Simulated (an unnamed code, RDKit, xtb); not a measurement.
# C3H8O2S2: ranking a sample of isomers

Which of a sample of isomers of C3H8O2S2 is the most stable in the gas at 298.15 K, and what are its properties? The sample is small against all isomers, and the most stable one of this formula need not be in it.

Plan: many cheap relaxations first (GFN2-xTB), then density-functional screening, relaxation at PBE0-D3(BJ)/def2-SVP, vibrations (at GFN2-xTB) and a final energy. The numbers are computed, not measured.

**1. Drawing up candidates**

Isomers were taken from a list of plausible structures; this is a sample, not all of them. That gives 5 candidates.

```csv
label,SMILES,spin
c147,CCCS[SH](=O)=O,singlet
c222,CCSS(C)(=O)=O,singlet
c428,C[S@](=O)C[S@@](C)=O,singlet
c616,CSCS(C)(=O)=O,singlet
c669,CCS(=O)(=O)SC,singlet
```

Candidates are built by distance geometry, with a force field where one applies, in up to four conformers (letters a to d).

**2. Search with GFN2-xTB**

All 16 starts are relaxed the same way. One of them, c222b (taken from a list of plausible isomers, embedded by distance geometry and MMFF94), in full:

start.xyz reads:

```xyz
15
c222b
C      1.763687     0.959228     0.726618
C      1.016324     1.627823    -0.411468
C     -3.364067     0.375738     0.024555
O     -1.945127     2.464941     0.710441
O     -1.399524     0.203564     1.751432
S     -0.432446     0.634186    -0.876560
S     -1.816150     0.996204     0.593233
H      1.180079     0.870174     1.620507
H      2.122550    -0.037337     0.413834
H      2.665449     1.586551     0.932985
H      0.643750     2.569612    -0.117497
H      1.637236     1.734675    -1.288552
H     -3.658043     0.879055    -0.890209
H     -3.266789    -0.709308    -0.148179
H     -4.123201     0.562160     0.798072
```

Command:

```sh
$ xtb start.xyz --gfn 2 --opt
```

Standard output, shortened:

```text
* xtb version 6.7.1
[...]
          :  # basis functions                  48          :
[...]
          :  # electrons                        44          :
[...]
          :  Hamiltonian                  GFN2-xTB          :
[...]
          :  net charge                          0          :
          :  unpaired electrons                  0          :
[...]
   *** convergence criteria satisfied after 12 iterations ***
[...]
   *** GEOMETRY OPTIMIZATION CONVERGED AFTER 12 ITERATIONS ***
[...]
   *** convergence criteria satisfied after 3 iterations ***
[...]
         ::                     SUMMARY                     ::
         :::::::::::::::::::::::::::::::::::::::::::::::::::::
         :: total energy             -25.121399567497 Eh    ::
         :: gradient norm              0.000572929727 Eh/a0 ::
         :: HOMO-LUMO gap              3.546415690972 eV    ::
         ::.................................................::
         :: SCC energy               -25.340091651533 Eh    ::
         :: -> isotropic ES            0.060665681783 Eh    ::
         :: -> anisotropic ES         -0.005956959354 Eh    ::
         :: -> anisotropic XC          0.010259493689 Eh    ::
         :: -> dispersion             -0.012549711391 Eh    ::
         :: repulsion energy           0.218692084036 Eh    ::
         :: add. restraining           0.000000000000 Eh    ::
         :: total charge              -0.000000000000 e     ::
         :::::::::::::::::::::::::::::::::::::::::::::::::::::
[...]
        22        2.0000           -0.3933533             -10.7037 (HOMO)
        23                         -0.2630249              -7.1573 (LUMO)
[...]
     #   Z          covCN         q      C6AA      α(0)
     1   6          3.786    -0.114    22.691     6.785
     2   6          3.806    -0.009    20.741     6.483
     3   6          3.748    -0.198    24.463     7.055
     4   8          0.860    -0.550    24.915     6.692
     5   8          0.860    -0.547    24.847     6.683
     6  16          1.980    -0.241   151.379    20.708
     7  16          3.676     1.062   104.892    17.237
     8   1          0.925     0.062     2.179     2.308
     9   1          0.925     0.057     2.237     2.339
    10   1          0.925     0.054     2.274     2.358
    11   1          0.925     0.067     2.122     2.278
    12   1          0.925     0.070     2.088     2.260
    13   1          0.926     0.093     1.847     2.125
    14   1          0.926     0.093     1.851     2.128
[...]
molecular dipole:
                 x           y           z       tot (Debye)
 q only:       -0.313      -0.393      -0.959
   full:       -0.462      -0.184      -0.652       2.083
molecular quadrupole (traceless):
[...]
          | TOTAL ENERGY              -25.121399567497 Eh   |
          | GRADIENT NORM               0.000572929727 Eh/α |
          | HOMO-LUMO GAP               3.546415690972 eV   |
           -------------------------------------------------
[...]
```

**3. The minima found**

16 of the 16 relaxations converged. 16 distinct structures remain:

```csv
label,start,SMILES after,spin,energy (kcal/mol)
c669b,drawn,CCS(=O)(=O)SC,singlet,0.0
c669a,drawn,CCS(=O)(=O)SC,singlet,0.9
c222b,drawn,CCSS(C)(=O)=O,singlet,2.0
c222a,drawn,CCSS(C)(=O)=O,singlet,4.1
c147c,drawn,CCCS[SH](=O)=O,singlet,14.3
c147d,drawn,CCCS[SH](=O)=O,singlet,14.7
c147b,drawn,CCCS[SH](=O)=O,singlet,16.9
c147a,drawn,CCCS[SH](=O)=O,singlet,17.2
c616a,drawn,CSCS(C)(=O)=O,singlet,19.6
c616b,drawn,CSCS(C)(=O)=O,singlet,22.2
c616d,drawn,CSCS(C)(=O)=O,singlet,23.9
c616c,drawn,CSCS(C)(=O)=O,singlet,24.3
c428a,drawn,C[S@](=O)C[S@@](C)=O,singlet,31.6
c428c,drawn,C[S@](=O)C[S@@](C)=O,singlet,31.9
c428b,drawn,C[S@](=O)C[S@@](C)=O,singlet,33.8
c428d,drawn,C[S@](=O)C[S@@](C)=O,singlet,38.3
```

**4. Screening with a density functional**

A choice of the minima (the low ones first, few conformers of a pattern, up to a cap) and the lowest that fell apart get a single point at r2SCAN-D4/def2-SVP on the tight-binding geometry, and one at HF/STO-3G for comparison. The lowest singlets are also tried as triplets at the same geometry (label ending in t). Within 30 kcal/mol but not screened, among others: c147b, c147a, c616d, c616c. The first, c669b:

input.yaml reads:

```yaml
crystal:
  periodic: [false, false, false]
  atoms:
    - {symbol: C, position_ang: [0.208593, 1.030951, 0.942283]}
    - {symbol: C, position_ang: [0.742440, -0.173430, 0.212446]}
    - {symbol: C, position_ang: [-0.006007, 1.256446, -3.894023]}
    - {symbol: O, position_ang: [1.586990, -0.777711, -2.248757]}
    - {symbol: O, position_ang: [1.967751, 1.507107, -1.458050]}
    - {symbol: S, position_ang: [1.124474, 0.345969, -1.483756]}
    - {symbol: S, position_ang: [-0.739522, 0.919704, -2.273924]}
    - {symbol: H, position_ang: [-0.733453, 1.353023, 0.502219]}
    - {symbol: H, position_ang: [0.041558, 0.809193, 1.994406]}
    - {symbol: H, position_ang: [0.925276, 1.845253, 0.862740]}
    - {symbol: H, position_ang: [0.026737, -0.984148, 0.117858]}
    - {symbol: H, position_ang: [1.681127, -0.539442, 0.619578]}
    - {symbol: H, position_ang: [-0.807576, 1.562998, -4.556698]}
    - {symbol: H, position_ang: [0.466511, 0.345148, -4.250376]}
    - {symbol: H, position_ang: [0.726776, 2.050543, -3.779586]}
basis:
  gaussian:
    orbitals: def2-SVP
scf:
  lower_state_search: "off"
hamiltonian:
  xc: {name: r2SCAN}
  dispersion: d4
```

Command:

```sh
$ dft run input.yaml --threads 4 --pin off --max-ram 7830MiB --events-out events.jsonl --progress --plain --runs-dir runs
```

Standard output, shortened:

```text
Warning: RAYON_NUM_THREADS=4 ignored (pool sized by the plan → 4); use --threads N
Functional definition: r2SCAN
  name "r2SCAN"
[...]
1634 factors; their error is unknown
[...]
mean field -28986.93356415 eV, -1065.2501604333 hartree, gradient 8.4e-6 eV, S^2 0.000000; 0 other end points of the search recorded, 0 dependent functions left out
reference -28986.93357404 eV, -1065.2501607966 hartree; 37, 37 occupied and 109, 109 virtual orbitals, 1634 factors
Total energy: -28987.04501810 eV, -1065.2542562904 hartree
Checks for a lower state left out: stability, starts, cluster_reference, orbital_swaps, neighbouring_geometries, increment
```

It took 2.2 s on 4 threads of Arm Neoverse V1, shared host; peak memory 0.2 GiB.

Relative energies in kcal/mol, each column from its lowest structure that stays in one piece:

```csv
label,SMILES,spin,GFN2-xTB,HF/STO-3G,r2SCAN-D4/def2-SVP
c669a,CCS(=O)(=O)SC,singlet,0.9,0.0,0.0
c222b,CCSS(C)(=O)=O,singlet,2.0,0.0,0.1
c669b,CCS(=O)(=O)SC,singlet,0.0,0.3,0.4
c222a,CCSS(C)(=O)=O,singlet,4.1,2.2,1.8
c616a,CSCS(C)(=O)=O,singlet,19.6,6.6,4.2
c616b,CSCS(C)(=O)=O,singlet,22.2,8.4,7.4
c147d,CCCS[SH](=O)=O,singlet,14.7,18.2,12.8
c147c,CCCS[SH](=O)=O,singlet,14.3,17.6,13.0
c669at,CCS(=O)(=O)SC,triplet,–,–,96.7
c222bt,CCSS(C)(=O)=O,triplet,–,–,98.6
```

Measured from c669a, GFN2-xTB misplaces c616a by 14 kcal/mol against r2SCAN-D4/def2-SVP, so minima dropped on its energies alone could hide the lowest isomer.

**5. Refinement at PBE0-D3(BJ)/def2-SVP**

4 candidates are relaxed at PBE0-D3(BJ)/def2-SVP (chosen among the lowest in one piece, one conformer a pattern). The first, c669a:

input.yaml reads:

```yaml
crystal:
  periodic: [false, false, false]
  atoms:
    - {symbol: C, position_ang: [-0.622104, -0.390632, 1.062295]}
    - {symbol: C, position_ang: [-0.860403, 0.568632, -0.078572]}
    - {symbol: C, position_ang: [-0.454708, -0.178437, -4.417535]}
    - {symbol: O, position_ang: [0.862256, -0.729794, -1.646655]}
    - {symbol: O, position_ang: [-1.485066, -1.414133, -1.748160]}
    - {symbol: S, position_ang: [-0.523454, -0.359068, -1.601058]}
    - {symbol: S, position_ang: [-0.863222, 1.037328, -3.139047]}
    - {symbol: H, position_ang: [0.405646, -0.745493, 1.031538]}
    - {symbol: H, position_ang: [-1.285474, -1.246909, 0.962169]}
    - {symbol: H, position_ang: [-0.803415, 0.088774, 2.022495]}
    - {symbol: H, position_ang: [-0.176178, 1.411338, -0.081542]}
    - {symbol: H, position_ang: [-1.890949, 0.901834, -0.151643]}
    - {symbol: H, position_ang: [0.560340, -0.525701, -4.244900]}
    - {symbol: H, position_ang: [-0.535606, 0.318605, -5.377833]}
    - {symbol: H, position_ang: [-1.161020, -1.000980, -4.345958]}
basis:
  gaussian: {orbitals: def2-SVP}
scf: {lower_state_search: "off"}
relax: {f_tol: 0.006}
hamiltonian: {xc: pbe0, dispersion: d3bj}
```

Command:

```sh
$ dft run input.yaml --threads 4 --pin off --max-ram 7830MiB --events-out events.jsonl --progress --plain --runs-dir runs
```

Standard output, shortened:

```text
Warning: RAYON_NUM_THREADS=4 ignored (pool sized by the plan → 4); use --threads N
[...]
Functional definition: PBE0
  name "PBE0"
[...]
1563 factors; integrals over basis functions are off by at most 3.3e-4 eV
[...]
mean field -28976.50756258 eV, -1064.8670119424 hartree, gradient 7.6e-6 eV, S^2 0.000000; 0 other end points of the search recorded, 0 dependent functions left out
[...]
reference -28976.50759169 eV, -1064.8670130124 hartree; 37, 37 occupied and 109, 109 virtual orbitals, 1563 factors
relax step   1: F+E_penalty+E_count = -28976.88884573 eV  Δ(F+E_penalty+E_count) = +0.000e0 eV  max|allowed force component| = 1.795e0 eV/Å  Δτ_max = 0.0000 Å  (17 SCF iters, accepted)
[...]
relax step   6: F+E_penalty+E_count = -28977.00638930 eV  Δ(F+E_penalty+E_count) = -1.086e-3 eV  max|allowed force component| = 2.179e-2 eV/Å  Δτ_max = 0.0090 Å  (21 SCF iters, accepted)
[...]
Atom 6 at    -0.853718     1.004250    -3.090795 Å, force    -0.000487     0.001698    -0.003106 eV/Å
Atom 7 at     0.398950    -0.725080     1.163170 Å, force    -0.000497    -0.000174     0.000715 eV/Å
Atom 8 at    -1.312636    -1.225942     1.091038 Å, force     0.000327     0.000145     0.000711 eV/Å
Atom 9 at    -0.846137     0.226321     2.017957 Å, force     0.000027    -0.000043    -0.000118 eV/Å
Atom 10 at    -0.148774     1.362197    -0.155792 Å, force     0.001223     0.001010    -0.000592 eV/Å
Atom 11 at    -1.873879     0.857866    -0.228360 Å, force    -0.001363     0.000543    -0.000858 eV/Å
Atom 12 at     0.569962    -0.475075    -4.368064 Å, force    -0.000233     0.000133    -0.000111 eV/Å
Atom 13 at    -0.592728     0.451815    -5.377242 Å, force    -0.000321     0.000000    -0.000719 eV/Å
Atom 14 at    -1.165412    -0.974460    -4.445665 Å, force    -0.000051     0.000196     0.000196 eV/Å
Dipole moment:    -0.147368     0.488150     0.129577 e Å
Checks for a lower state left out: stability, starts, cluster_reference, orbital_swaps, neighbouring_geometries, increment
```

It took 17 s on 4 threads of Arm Neoverse V1, shared host; peak memory 0.39 GiB.

Energy change by step (eV): 0.0000, -0.0932, -0.1101, -0.1153, -0.1165, -0.1175, -0.1176.

After the run. Bond lengths: C1–C2 1.516 Å, C2–S6 1.793 Å, O4–S6 1.460 Å, O5–S6 1.460 Å, C3–S7 1.810 Å, S6–S7 2.128 Å, C1–H8 1.099 Å, C1–H9 1.099 Å, C1–H10 1.099 Å, C2–H11 1.100 Å, C2–H12 1.100 Å, C3–H13 1.098 Å, C3–H14 1.098 Å, C3–H15 1.098 Å. Some angles: C1–C2–S6 109.4°, C2–S6–O4 109.1°, C2–S6–O5 109.1°, C2–S6–S7 100.2°, O4–S6–O5 119.2°, O4–S6–S7 108.8°, O5–S6–S7 108.8°, C3–S7–S6 93.8°, C1–C2–H11 113.0°, C1–C2–H12 113.0°.

**6. Ranking at PBE0-D3(BJ)/def2-SVP**

```csv
label,spin,r2SCAN-D4/def2-SVP (kcal/mol),"PBE0-D3(BJ)/def2-SVP, relaxed (kcal/mol)",time
c222b,singlet,0.1,0.0,29 s
c669a,singlet,0.0,0.7,17 s
c616a,singlet,4.2,2.8,24 s
c147d,singlet,12.8,11.7,24 s
```

c222b: Bond lengths: C1–C2 1.514 Å, C2–S6 1.821 Å, C3–S7 1.780 Å, O4–S7 1.461 Å, O5–S7 1.457 Å, S6–S7 2.132 Å, C1–H8 1.099 Å, C1–H9 1.100 Å, C1–H10 1.101 Å, C2–H11 1.100 Å, C2–H12 1.102 Å, C3–H13 1.096 Å, C3–H14 1.097 Å, C3–H15 1.099 Å. Some angles: C1–C2–S6 113.8°, C2–S6–S7 96.0°, C3–S7–O4 108.7°, C3–S7–O5 108.1°, C3–S7–S6 100.4°, O4–S7–O5 119.9°, O4–S7–S6 107.6°, O5–S7–S6 110.3°, C1–C2–H11 112.1°, C1–C2–H12 112.3°.

c669a: Bond lengths: C1–C2 1.516 Å, C2–S6 1.793 Å, O4–S6 1.460 Å, O5–S6 1.460 Å, C3–S7 1.810 Å, S6–S7 2.128 Å, C1–H8 1.099 Å, C1–H9 1.099 Å, C1–H10 1.099 Å, C2–H11 1.100 Å, C2–H12 1.100 Å, C3–H13 1.098 Å, C3–H14 1.098 Å, C3–H15 1.098 Å. Some angles: C1–C2–S6 109.4°, C2–S6–O4 109.1°, C2–S6–O5 109.1°, C2–S6–S7 100.2°, O4–S6–O5 119.2°, O4–S6–S7 108.8°, O5–S6–S7 108.8°, C3–S7–S6 93.8°, C1–C2–H11 113.0°, C1–C2–H12 113.0°.

c616a: Bond lengths: C1–S6 1.808 Å, C2–S6 1.792 Å, C2–S7 1.811 Å, C3–S7 1.782 Å, O4–S7 1.460 Å, O5–S7 1.463 Å, C1–H8 1.097 Å, C1–H9 1.100 Å, C1–H10 1.099 Å, C2–H11 1.100 Å, C2–H12 1.102 Å, C3–H13 1.098 Å, C3–H14 1.097 Å, C3–H15 1.097 Å. Some angles: C1–S6–C2 101.0°, S6–C2–S7 115.8°, C2–S7–C3 104.4°, C2–S7–O4 106.6°, C2–S7–O5 108.1°, C3–S7–O4 108.7°, C3–S7–O5 107.6°, O4–S7–O5 120.3°, S6–C1–H8 110.3°, S6–C1–H9 110.7°.

c147d: Bond lengths: C1–C2 1.521 Å, C2–C3 1.518 Å, C3–S6 1.820 Å, O4–S7 1.449 Å, O5–S7 1.456 Å, S6–S7 2.105 Å, C1–H8 1.101 Å, C1–H9 1.102 Å, C1–H10 1.100 Å, C2–H11 1.103 Å, C2–H12 1.102 Å, C3–H13 1.103 Å, C3–H14 1.100 Å, S7–H15 1.377 Å. Some angles: C1–C2–C3 111.9°, C2–C3–S6 114.9°, C3–S6–S7 98.9°, O4–S7–O5 123.0°, O4–S7–S6 106.7°, O5–S7–S6 109.4°, C1–C2–H11 109.4°, C1–C2–H12 110.6°, C3–C2–H11 108.7°, C3–C2–H12 109.3°.

**7. Are they minima? Harmonic frequencies**

The lowest few in one piece go on as finalists. In this search the thermal terms come from GFN2-xTB at its own nearest minimum. The first, c222b:

start.xyz reads:

```xyz
15
c222b
C      1.702500     1.108762     0.734837
C      0.896532     1.515166    -0.481129
C     -3.286013     0.498751    -0.013643
O     -1.560412     2.222224     0.997563
O     -1.503731    -0.173387     1.794739
S     -0.416272     0.332775    -0.922589
S     -1.692230     0.793546     0.721886
H      1.066047     1.067050     1.630365
H      2.162991     0.119720     0.597628
H      2.500952     1.844571     0.919695
H      0.411643     2.493993    -0.347999
H      1.512702     1.563814    -1.393292
H     -3.426924     1.198732    -0.845118
H     -3.329438    -0.547251    -0.342868
H     -4.014617     0.678797     0.789136
```

Command:

```sh
$ xtb start.xyz --gfn 2 --ohess tight
```

Standard output, shortened:

```text
* xtb version 6.7.1
[...]
          :  # basis functions                  48          :
[...]
          :  # electrons                        44          :
[...]
          :  Hamiltonian                  GFN2-xTB          :
[...]
          :  net charge                          0          :
          :  unpaired electrons                  0          :
[...]
   *** convergence criteria satisfied after 12 iterations ***
[...]
   *** GEOMETRY OPTIMIZATION CONVERGED AFTER 15 ITERATIONS ***
[...]
   *** convergence criteria satisfied after 3 iterations ***
[...]
         ::                     SUMMARY                     ::
         :::::::::::::::::::::::::::::::::::::::::::::::::::::
         :: total energy             -25.121483013760 Eh    ::
         :: gradient norm              0.000183197378 Eh/a0 ::
         :: HOMO-LUMO gap              3.563034820376 eV    ::
         ::.................................................::
         :: SCC energy               -25.340191080049 Eh    ::
         :: -> isotropic ES            0.060418977184 Eh    ::
         :: -> anisotropic ES         -0.005693612554 Eh    ::
         :: -> anisotropic XC          0.010247035639 Eh    ::
         :: -> dispersion             -0.012623727639 Eh    ::
         :: repulsion energy           0.218708066288 Eh    ::
         :: add. restraining           0.000000000000 Eh    ::
         :: total charge              -0.000000000000 e     ::
         :::::::::::::::::::::::::::::::::::::::::::::::::::::
[...]
        22        2.0000           -0.3936868             -10.7128 (HOMO)
        23                         -0.2627477              -7.1497 (LUMO)
[...]
molecular dipole:
                 x           y           z       tot (Debye)
 q only:       -0.332      -0.172      -1.047
   full:       -0.479       0.031      -0.740       2.242
molecular quadrupole (traceless):
[...]
          | TOTAL ENERGY              -25.121483013761 Eh   |
          | TOTAL ENTHALPY            -24.998979335583 Eh   |
          | TOTAL FREE ENERGY         -25.044131289341 Eh   |
          | GRADIENT NORM               0.000183204656 Eh/α |
[...]
```

**8. Thermal terms of the finalists**

As xtb prints them, at 298.15 K, with its own treatment of low modes:

```csv
label,SMILES,spin,lowest mode (cm⁻¹),zero-point (kcal/mol),G − E (kcal/mol)
c222b,CCSS(C)(=O)=O,singlet,40,70.3,48.5
c669a,CCS(=O)(=O)SC,singlet,36,70.1,47.7
c616a,CSCS(C)(=O)=O,singlet,47,69.1,47.4
c147d,CCCS[SH](=O)=O,singlet,59,70.4,48.6
```

**9. Energies at the top level**

Each finalist gets a single point at CCSD(T)/def2-SVP + MP2/def2-TZVPP - MP2/def2-SVP.

c222b, CCSD(T)/def2-SVP:

input.yaml reads:

```yaml
crystal:
  periodic: [false, false, false]
  atoms:
    - symbol: C
      position_ang: [1.702500, 1.108762, 0.734837]
    - symbol: C
      position_ang: [0.896532, 1.515166, -0.481129]
    - symbol: C
      position_ang: [-3.286013, 0.498751, -0.013643]
    - symbol: O
      position_ang: [-1.560412, 2.222224, 0.997563]
    - symbol: O
      position_ang: [-1.503731, -0.173387, 1.794739]
    - symbol: S
      position_ang: [-0.416272, 0.332775, -0.922589]
    - symbol: S
      position_ang: [-1.692230, 0.793546, 0.721886]
    - symbol: H
      position_ang: [1.066047, 1.067050, 1.630365]
    - symbol: H
      position_ang: [2.162991, 0.119720, 0.597628]
    - symbol: H
      position_ang: [2.500952, 1.844571, 0.919695]
    - symbol: H
      position_ang: [0.411643, 2.493993, -0.347999]
    - symbol: H
      position_ang: [1.512702, 1.563814, -1.393292]
    - symbol: H
      position_ang: [-3.426924, 1.198732, -0.845118]
    - symbol: H
      position_ang: [-3.329438, -0.547251, -0.342868]
    - symbol: H
      position_ang: [-4.014617, 0.678797, 0.789136]
basis:
  gaussian:
    orbitals: def2-SVP
correlation:
  method: ccsd_t
  frozen_orbitals: {S: 5, H: 0, C: 1, O: 1}
```

Command:

```sh
$ dft run input.yaml --threads 4 --pin off --max-ram 7830MiB --events-out events.jsonl --progress --plain --runs-dir runs
```

Standard output, shortened:

```text
Warning: RAYON_NUM_THREADS=4 ignored (pool sized by the plan → 4); use --threads N
Functional definition: HF
  name "HF"
[...]
1426 factors; integrals over basis functions are off by at most 1.4e-3 eV
[...]
mean field -28911.78210289 eV, -1062.4883951716 hartree, gradient 1.5e-6 eV, S^2 0.000000; 0 other end points of the search recorded, 0 dependent functions left out
15 core orbitals not correlated: weight in the atoms' cores, before any rotation towards them, 1.000 or more for the frozen orbitals, at most 0.000 for the correlated occupied ones
reference -28911.78210289 eV, -1062.4883951716 hartree; 22, 22 occupied and 109, 109 virtual orbitals, 1426 factors
second order -29.54254146 eV of doubles, -0.00000000 eV of singles
cycle   1  -29.99083035 eV  change   -4.5e-1 eV  update   1.5e-1
[...]
cycle  10  -31.07587783 eV  change    5.3e-6 eV  update   2.3e-5
perturbative correction -1.05093066 eV, -0.0386209894 hartree
Total energy: -28943.90891139 eV, -1063.6690336074 hartree
```

Wall time 36 s (4 threads of Arm Neoverse V1, shared host); peak memory 1.2 GiB.

(Part 1 of 2 ends here.)
